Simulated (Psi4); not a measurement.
# Si2H5OF (SMILES O[SiH](F)[SiH3]) at TPSS/6-31G(d) (spherical functions)

Aim: the energy change on altering one bond length of Si2H5OF at TPSS/6-31G* (spherical functions), from 2 runs. 

The calculation is run with Psi4 1.11.

### Step 1. The structure to begin with

Si2H5OF: 9 atoms, total charge 0, spin state singlet. SMILES: `O[SiH](F)[SiH3]`. The coordinates come from a PBE0-D4/def2-TZVP relaxation. This is one conformer, not always the lowest.

Bond lengths: O1–Si2 1.636 Å, Si2–F3 1.603 Å, Si2–Si4 2.339 Å, O1–H5 0.959 Å, Si2–H6 1.488 Å, Si4–H7 1.487 Å, Si4–H8 1.487 Å, Si4–H9 1.486 Å. Some angles: O1–Si2–F3 110.2°, O1–Si2–Si4 106.9°, F3–Si2–Si4 109.3°, O1–Si2–H6 110.6°, F3–Si2–H6 105.0°, Si4–Si2–H6 114.9°, Si2–O1–H5 118.9°, Si2–Si4–H7 109.6°, Si2–Si4–H8 109.5°, Si2–Si4–H9 110.3°.

### Step 2. Energy and gradient at TPSS/6-31G(d) (spherical functions)

fh5osi2.xyz

```xyz
9
FH5OSi2
O     -0.392500    -0.610800     1.768100
Si    -0.831500    -0.160600     0.257700
F     -1.775600     1.133800     0.319400
Si     1.135000     0.371100    -0.891700
H     -1.050500    -1.005600     2.343000
H     -1.664600    -1.215400    -0.380600
H      0.798700     0.860600    -2.255200
H      1.981700    -0.845200    -1.013900
H      1.887800     1.425600    -0.163800
```

job.py

```python
import psi4

psi4.set_memory('2200 MB')
psi4.set_num_threads(1)
psi4.set_output_file('run.log', False)

with open('fh5osi2.xyz') as f:
    atoms = ''.join(f.readlines()[2:])
mol = psi4.geometry('0 1\n' + atoms + 'symmetry c1\nno_reorient\nno_com')

psi4.set_options({
    'puream': True,
    'e_convergence': 1e-09,
    'd_convergence': 1e-08,
    'scf_type': 'pk',
    'dft_radial_points': 99,
    'dft_spherical_points': 590,
})

e_tot = psi4.gradient("tpss/6-31G*", molecule=mol)
print('gradient / Eh bohr^-1')
print(e_tot.np.round(6))
for k, v in sorted(psi4.core.scalar_variables().items()):
    print(f'{k:45s} {v:18.10f}')
```

Command:

```sh
python job.py
```

run.log, shortened:

```text
[...]
  Running in c1 symmetry.
[...]
  Nuclear repulsion =  227.836453995710258
[...]
  Multiplicity = 1
[...]
  Nalpha       = 25
  Nbeta        = 25
[...]
    Number of basis functions: 74
[...]
   @RKS iter   1:  -756.94095782687100   -3.26537e-01   1.01476e-02 DIIS/ADIIS
[...]
   @RKS iter  12:  -757.16542142698836   -3.41061e-13   2.35502e-09 DIIS
[...]
    Orbital Energies [Eh]
    ---------------------
    Doubly Occupied:
       1A    -65.722928     2A    -65.661068     3A    -24.408380
       4A    -18.915871     5A     -5.152394     6A     -5.104711
       7A     -3.529393     8A     -3.527249     9A     -3.525135
      10A     -3.478701    11A     -3.478631    12A     -3.478500
      13A     -1.097670    14A     -0.951668    15A     -0.539489
      16A     -0.489229    17A     -0.451110    18A     -0.396186
      19A     -0.376932    20A     -0.352915    21A     -0.325449
      22A     -0.323824    23A     -0.312096    24A     -0.291438
      25A     -0.260502
[...]
  @RKS Final Energy:  -757.16542142698836
   => Energetics <=
    Nuclear Repulsion Energy =            227.8364539957102579
    One-Electron Energy =               -1502.7697855259266362
    Two-Electron Energy =                 580.7193152840347921
    DFT Exchange-Correlation Energy =     -62.9514051808066810
    Empirical Dispersion Energy =           0.0000000000000000
    VV10 Nonlocal Energy =                  0.0000000000000000
    Total Energy =                       -757.1654214269883596
[...]
 Multipole Moments:
 ------------------------------------------------------------------------------------
     Multipole            Electronic (a.u.)      Nuclear  (a.u.)        Total (a.u.)
 ------------------------------------------------------------------------------------
 L = 1.  Multiply by 2.5417464519 to convert [e a0] to [Debye]
 Dipole X            :         24.2002565          -24.4120490           -0.2117925
 Dipole Y            :        -14.6729554           14.1442221           -0.5287333
 Dipole Z            :        -12.3983953           12.6099535            0.2115582
 Magnitude           :                                                    0.6075951
[...]
  -Total Gradient:
     Atom            X                  Y                   Z
    ------   -----------------  -----------------  -----------------
       1       -0.016869533676    -0.000881992641    -0.007502683390
       2       -0.003955505752     0.007647180046     0.015047464539
       3        0.011079061967    -0.015064853736    -0.000300522587
       4        0.001177101840     0.001408898471    -0.001090928611
       5        0.010675817945     0.006247621535    -0.008875410575
       6       -0.000116195548     0.001294585344     0.001373816165
       7       -0.000668222189    -0.000190130592     0.000227280922
       8       -0.000771018664    -0.000341509051     0.000519003612
       9       -0.000544971624    -0.000098909939     0.000587406883
[...]
```

On the terminal:

```text
gradient / Eh bohr^-1
[[-1.6870e-02 -8.8200e-04 -7.5030e-03]
 [-3.9560e-03  7.6470e-03  1.5047e-02]
 [ 1.1079e-02 -1.5065e-02 -3.0100e-04]
 [ 1.1770e-03  1.4090e-03 -1.0910e-03]
 [ 1.0676e-02  6.2480e-03 -8.8750e-03]
 [-1.1600e-04  1.2950e-03  1.3740e-03]
 [-6.6800e-04 -1.9000e-04  2.2700e-04]
 [-7.7100e-04 -3.4200e-04  5.1900e-04]
 [-5.4500e-04 -9.9000e-05  5.8700e-04]]
CURRENT ENERGY                                   -757.1654214270
CURRENT REFERENCE ENERGY                         -757.1654214270
DD SOLVATION ENERGY                                 0.0000000000
DFT FUNCTIONAL TOTAL ENERGY                      -757.1654214270
DFT TOTAL ENERGY                                 -757.1654214270
DFT VV10 ENERGY                                     0.0000000000
DFT XC ENERGY                                     -62.9514051808
GRID ELECTRONS ALPHA                               24.9999996526
GRID ELECTRONS BETA                                24.9999996526
GRID ELECTRONS TOTAL                               49.9999993051
NUCLEAR REPULSION ENERGY                          227.8364539957
ONE-ELECTRON ENERGY                             -1502.7697855259
PCM POLARIZATION ENERGY                             0.0000000000
PE ENERGY                                           0.0000000000
SCF ITERATION ENERGY                             -757.1654214270
SCF ITERATIONS                                     12.0000000000
SCF TOTAL ENERGY                                 -757.1654214270
TWO-ELECTRON ENERGY                               580.7193152840
XC GRID RADIAL POINTS                              99.0000000000
XC GRID SPHERICAL POINTS                          590.0000000000
XC GRID TOTAL POINTS                           499452.0000000000
```

Wall time 31 s (1 thread of AMD EPYC 9R45 (Zen 5), shared host); peak memory 1.3 GiB.

### Step 3. The distorted shape: the energy at TPSS/6-31G(d) (spherical functions)

run.py

```python
import psi4

psi4.set_memory('2200 MB')
psi4.set_num_threads(1)
psi4.core.set_output_file('run.log', False)

m = psi4.geometry("""
0 1
O     -0.95508270    -1.45312002     3.13491769
Si    -1.78467247    -0.60236532     0.28067535
F     -3.56876290     1.84369618     0.39727145
Si     1.93147395     0.40240206    -1.89137586
H     -2.19852249    -2.19918390     4.22132124
H     -3.35900330    -2.59564844    -0.92553683
H      1.29595906     1.32742300    -4.46801743
H      3.53150506    -1.89607182    -2.12230039
H      3.56742498     2.69399356    -0.30953714
units au
symmetry c1
no_reorient
no_com
""")

psi4.set_options({
    'puream': True,
    'e_convergence': 1e-09,
    'd_convergence': 1e-08,
    'scf_type': 'pk',
    'dft_radial_points': 99,
    'dft_spherical_points': 590,
})

e_tot, wfn = psi4.energy("tpss/6-31G*", return_wfn=True)
print('E =', round(e_tot, 9))
```

Command:

```sh
python run.py
```

run.log, shortened:

```text
[...]
  Running in c1 symmetry.
[...]
  Nuclear repulsion =  226.960617093929073
[...]
  Multiplicity = 1
[...]
  Nalpha       = 25
  Nbeta        = 25
[...]
    Number of basis functions: 74
[...]
   @RKS iter   1:  -756.92900705872887   -3.60203e-01   1.01469e-02 DIIS/ADIIS
[...]
   @RKS iter  11:  -757.15328018953505   -8.41283e-12   7.90793e-09 DIIS
[...]
    Orbital Energies [Eh]
    ---------------------
    Doubly Occupied:
       1A    -65.725834     2A    -65.676234     3A    -24.409900
       4A    -18.917167     5A     -5.155168     6A     -5.116109
       7A     -3.532140     8A     -3.530019     9A     -3.527972
      10A     -3.490829    11A     -3.490037    12A     -3.489816
      13A     -1.099130    14A     -0.952958    15A     -0.540061
      16A     -0.485436    17A     -0.452173    18A     -0.397673
      19A     -0.378136    20A     -0.354165    21A     -0.328599
      22A     -0.313833    23A     -0.307792    24A     -0.292470
      25A     -0.262447
[...]
  @RKS Final Energy:  -757.15328018953505
   => Energetics <=
    Nuclear Repulsion Energy =            226.9606170939290735
    One-Electron Energy =               -1500.8789040785347879
    Two-Electron Energy =                 579.6652573418873544
    DFT Exchange-Correlation Energy =     -62.9002505468168067
    Empirical Dispersion Energy =           0.0000000000000000
    VV10 Nonlocal Energy =                  0.0000000000000000
    Total Energy =                       -757.1532801895350531
[...]
 Multipole Moments:
 ------------------------------------------------------------------------------------
     Multipole            Electronic (a.u.)      Nuclear  (a.u.)        Total (a.u.)
 ------------------------------------------------------------------------------------
 L = 1.  Multiply by 2.5417464519 to convert [e a0] to [Debye]
 Dipole X            :         34.5732514          -34.8669437           -0.2936923
 Dipole Y            :         -0.1276229           -0.5006678           -0.6282907
 Dipole Z            :         -2.3452560            2.5009069            0.1556509
 Magnitude           :                                                    0.7107964
[...]
```

Standard output:

```text
E = -757.15328019
```

It took 25 s on 1 thread of AMD EPYC 9R45 (Zen 5), shared host; peak memory 1.3 GiB.

### Step 4. Results

Level: TPSS/6-31G* (spherical functions).

| quantity | value |
| --- | --- |
| first shape: total energy | -757.16542 Eh |
| first shape: dipole moment | 1.54 D |
| first shape: HOMO energy | -7.09 eV |
| first shape: LUMO energy | -0.36 eV |
| first shape: HOMO–LUMO gap | 6.73 eV |
| first shape: largest force on an atom | 0.962 eV/Å |
| distorted shape: total energy | -757.15328 Eh |
| distorted shape: dipole moment | 1.81 D |
| distorted shape: HOMO energy | -7.14 eV |
| distorted shape: LUMO energy | -0.67 eV |
| distorted shape: HOMO–LUMO gap | 6.47 eV |
| energy change with the Si4–H9 bond stretched from 1.486 to 1.709 Å | 0.330 eV |

What this shows: With the Si4–H9 bond stretched from 1.486 to 1.709 Å the energy rises by 0.33 eV (7.6 kcal/mol). The first shape isn't relaxed at this level, so the change isn't measured from a minimum. The largest force (first shape) is 0.96 eV/Å: the shape isn't a stationary point for this species at this level.
